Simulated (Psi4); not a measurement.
**C2HClFIn (SMILES C#[C][In]([F])[Cl]) at HF/3-21G**

Aim: the energy change on altering one bond length of C2HClFIn at HF/3-21G, from 2 runs. 

The results are computed with Psi4 1.11.

1 further run of the same task is left out (set aside as unsound or not needed). Runs told in other sessions of the task aren't counted.

## 1. The structure to begin with

C2HClFIn: 6 atoms, total charge 0, spin state singlet. As SMILES, `C#[C][In]([F])[Cl]`. The shape is that of a PBE0-D4/def2-TZVP optimisation.

Bond lengths: C1–C2 1.206 Å, C2–In3 2.048 Å, In3–F4 1.933 Å, In3–Cl5 2.293 Å, C1–H6 1.067 Å. Angles: C1–C2–In3 179.4°, C2–In3–F4 120.7°, C2–In3–Cl5 127.6°, F4–In3–Cl5 111.7°, C2–C1–H6 179.8°.

## 2. Energy and gradient at HF/3-21G

input.json

```json
{
  "schema_name": "qcschema_input",
  "schema_version": 1,
  "molecule": {
    "schema_name": "qcschema_molecule",
    "schema_version": 2,
    "symbols": ["C", "C", "In", "F", "Cl", "H"],
    "geometry": [2.05658894, 0.6430738, 3.21404619, 0.8294008, 0.22695611, 1.3392489, -1.23928239, -0.44540845, -1.86081331, -3.35161825, -3.41397922, -2.12348525, -1.43468007, 1.98326757, -5.44411199, 3.13977996, 1.00609019, 4.87530443],
    "molecular_charge": 0,
    "molecular_multiplicity": 1,
    "fix_symmetry": "c1"
  },
  "driver": "gradient",
  "model": {
    "method": "hf",
    "basis": "3-21G"
  },
  "keywords": {
    "reference": "rhf",
    "puream": true,
    "e_convergence": 1e-09,
    "d_convergence": 1e-08,
    "scf_type": "pk",
    "scf_properties": ["MAYER_INDICES", "DIPOLE", "WIBERG_LOWDIN_INDICES"]
  }
}
```

On the command line:

```
psi4 --qcschema input.json -n 1 --memory 2200MB
```

stdout:

```text
[...]
  Running in c1 symmetry.
[...]
  Nuclear repulsion =  527.596816623671202
[...]
  Multiplicity = 1
[...]
  Nalpha       = 44
  Nbeta        = 44
[...]
    Number of basis functions: 73
[...]
   @RHF iter   1: -6346.65309304733000   -4.09046e+00   8.41098e-03 ADIIS/DIIS
[...]
   @RHF iter  13: -6346.88993367825697   -1.63709e-11   5.08094e-09 DIIS
[...]
    Orbital Energies [Eh]
    ---------------------
    Doubly Occupied:
       1A   -991.790303     2A   -148.757421     3A   -138.189888
       4A   -138.188730     5A   -138.188362     6A   -104.092465
       7A    -29.635332     8A    -26.068238     9A    -25.178716
      10A    -25.174089    11A    -25.172495    12A    -17.580118
      13A    -17.578748    14A    -17.577545    15A    -17.575753
      16A    -17.574760    17A    -11.214160    18A    -11.195260
      19A    -10.485900    20A     -7.948933    21A     -7.945869
      22A     -7.945657    23A     -5.077916    24A     -3.551506
      25A     -3.547756    26A     -3.542607    27A     -1.472903
      28A     -1.194674    29A     -1.179713    30A     -1.178659
      31A     -1.173460    32A     -1.165638    33A     -1.061295
      34A     -1.047540    35A     -0.753284    36A     -0.622402
[...]
  @RHF Final Energy: -6346.88993367825697
   => Energetics <=
    Nuclear Repulsion Energy =            527.5968166236712023
    One-Electron Energy =               -9817.8346357261707453
    Two-Electron Energy =                2943.3478854242425768
    Total Energy =                      -6346.8899336782578757
[...]
 Multipole Moments:
 ------------------------------------------------------------------------------------
     Multipole            Electronic (a.u.)      Nuclear  (a.u.)        Total (a.u.)
 ------------------------------------------------------------------------------------
 L = 1.  Multiply by 2.5417464519 to convert [e a0] to [Debye]
 Dipole X            :         -3.4880209            4.3278150            0.8397941
 Dipole Y            :         -3.1766107            3.3826755            0.2060648
 Dipole Z            :         -2.7058538            4.0925564            1.3867027
 Magnitude           :                                                    1.6342158
[...]
  -Total Gradient:
     Atom            X                  Y                   Z
    ------   -----------------  -----------------  -----------------
       1        0.004856619441     0.001716188220     0.007265929888
       2       -0.017514933964    -0.006606378449    -0.025838115916
       3        0.015562503165     0.035496411112    -0.016017556659
       4       -0.009823488062    -0.013266509767    -0.001928723633
       5        0.000595727268    -0.019502989061     0.026855114407
       6        0.006323572140     0.002163278068     0.009663352004
[...]
```

The result, in JSON:

```text
{
 "driver": "gradient",
 "model": {
  "method": "hf",
  "basis": "3-21G"
 },
 "success": true,
 "return_result": [0.004856619440657295, 0.0017161882204460854, 0.007265929888020439, -0.01751493396440318, -0.006606378449441314, -0.0258381159162977, 0.015562503164799187, 0.03549641111243861, -0.016017556659069693, -0.009823488062011096, -0.01326650976692001, -0.0019287236330650364, 0.0005957272683980684, -0.019502989061021103, 0.0268551144070341, 0.006323572139508321, 0.002163278067587704, 0.009663352003933368],
 "properties": {
  "calcinfo_nbasis": 73,
  "calcinfo_nmo": 73,
  "calcinfo_nalpha": 44,
  "calcinfo_nbeta": 44,
  "calcinfo_natom": 6,
  "nuclear_repulsion_energy": 527.5968166236712,
  "return_energy": -6346.889933678257,
  "return_gradient": [0.004856619440657295, 0.0017161882204460854, 0.007265929888020439, -0.01751493396440318, -0.006606378449441314, -0.0258381159162977, 0.015562503164799187, 0.03549641111243861, -0.016017556659069693, -0.009823488062011096, -0.01326650976692001, -0.0019287236330650364, 0.0005957272683980684, -0.019502989061021103, 0.0268551144070341, 0.006323572139508321, 0.002163278067587704, 0.009663352003933368],
  "scf_one_electron_energy": -9817.83463572617,
  "scf_two_electron_energy": 2943.3478854242426,
  "scf_dipole_moment": [0.8397940646759099, 0.20606484927864832, 1.3867026813701306],
  "scf_total_energy": -6346.889933678257,
  "scf_total_gradient": [0.004856619440657295, 0.0017161882204460854, 0.007265929888020439, -0.01751493396440318, -0.006606378449441314, -0.0258381159162977, 0.015562503164799187, 0.03549641111243861, -0.016017556659069693, -0.009823488062011096, -0.01326650976692001, -0.0019287236330650364, 0.0005957272683980684, -0.019502989061021103, 0.0268551144070341, 0.006323572139508321, 0.002163278067587704, 0.009663352003933368],
  "scf_iterations": 13
 }
}
```

It took 3.6 s on 1 thread of AMD EPYC 9R45 (Zen 5), shared host; peak memory 0.24 GiB.

## 3. The distorted shape, same level

job.in

```
memory 2200 MB

molecule molecule1 {
  0 1
  C      1.119318    -0.045235     2.269623
  C      0.469918    -0.265435     1.277523
  In    -0.624782    -0.621235    -0.415877
  F     -1.742582    -2.192135    -0.554877
  Cl    -0.759200     1.049500    -2.880900
  H      1.692518     0.146865     3.148723
  symmetry c1
}

set puream true
set e_convergence 1e-09
set d_convergence 1e-08
set scf_type pk

gradient('hf/3-21G')
```

On the command line:

```
psi4 job.in job.out -n 1
```

job.out, cut to the lines that bear on the results:

```text
[...]
  Running in c1 symmetry.
[...]
  Nuclear repulsion =  476.598444414278447
[...]
  Multiplicity = 1
[...]
  Nalpha       = 44
  Nbeta        = 44
[...]
    Number of basis functions: 73
[...]
   @RHF iter   1: -6346.63410796762037   -4.60273e+00   7.92354e-03 DIIS/ADIIS
[...]
   @RHF iter  13: -6346.84656629605706   -1.54614e-11   9.75572e-09 DIIS
[...]
  @RHF Final Energy: -6346.84656629605706
   => Energetics <=
    Nuclear Repulsion Energy =            476.5984444142784469
    One-Electron Energy =               -9714.5045539171333076
    Two-Electron Energy =                2891.0595432067989350
    Total Energy =                      -6346.8465662960570626
[...]
 Multipole Moments:
 ------------------------------------------------------------------------------------
     Multipole            Electronic (a.u.)      Nuclear  (a.u.)        Total (a.u.)
 ------------------------------------------------------------------------------------
 L = 1.  Multiply by 2.5417464519 to convert [e a0] to [Debye]
 Dipole X            :         -3.3112522            4.2617004            0.9504481
 Dipole Y            :         -4.6256284            4.2044404           -0.4211880
 Dipole Z            :         -0.4491133            2.8801146            2.4310014
 Magnitude           :                                                    2.6439589
[...]
  -Total Gradient:
     Atom            X                  Y                   Z
    ------   -----------------  -----------------  -----------------
       1        0.006068837912     0.002374883192     0.008792197225
       2       -0.017657962627    -0.010479008851    -0.021021733236
       3        0.020258927714    -0.006182311835     0.048128647064
       4       -0.011868350130    -0.019656195393     0.002446058347
       5       -0.002999180797     0.031688420699    -0.047640292689
       6        0.006197727921     0.002254212170     0.009295123259
[...]
```

Run time: 3.3 s. Hardware: 1 thread of AMD EPYC 9R45 (Zen 5), shared host; peak memory 0.23 GiB.

## 4. What came out

Level: HF/3-21G.

| quantity | value |
| --- | --- |
| first shape: total energy | -6346.88993 Eh |
| first shape: dipole moment | 4.15 D |
| first shape: HOMO energy | -11.67 eV |
| first shape: LUMO energy | 0.87 eV |
| first shape: HOMO–LUMO gap | 12.55 eV |
| first shape: largest force on an atom | 2.157 eV/Å |
| distorted shape: total energy | -6346.84657 Eh |
| distorted shape: dipole moment | 6.72 D |
| distorted shape: HOMO energy | -11.02 eV |
| distorted shape: LUMO energy | -0.34 eV |
| distorted shape: HOMO–LUMO gap | 10.68 eV |
| distorted shape: largest force on an atom | 2.946 eV/Å |
| energy change with the In3–Cl5 bond stretched from 2.293 to 2.981 Å | 1.180 eV |

What this shows: With the In3–Cl5 bond stretched from 2.293 to 2.981 Å the energy rises by 1.18 eV (114 kJ/mol). The first shape isn't relaxed at this level, so the change isn't measured from a minimum. The largest force (first shape) is 2.16 eV/Å: the shape isn't a stationary point for this species at this level. Relativity is left out (first shape) although the molecule holds a heavy atom. Relativity is left out (distorted shape) although the molecule holds a heavy atom.
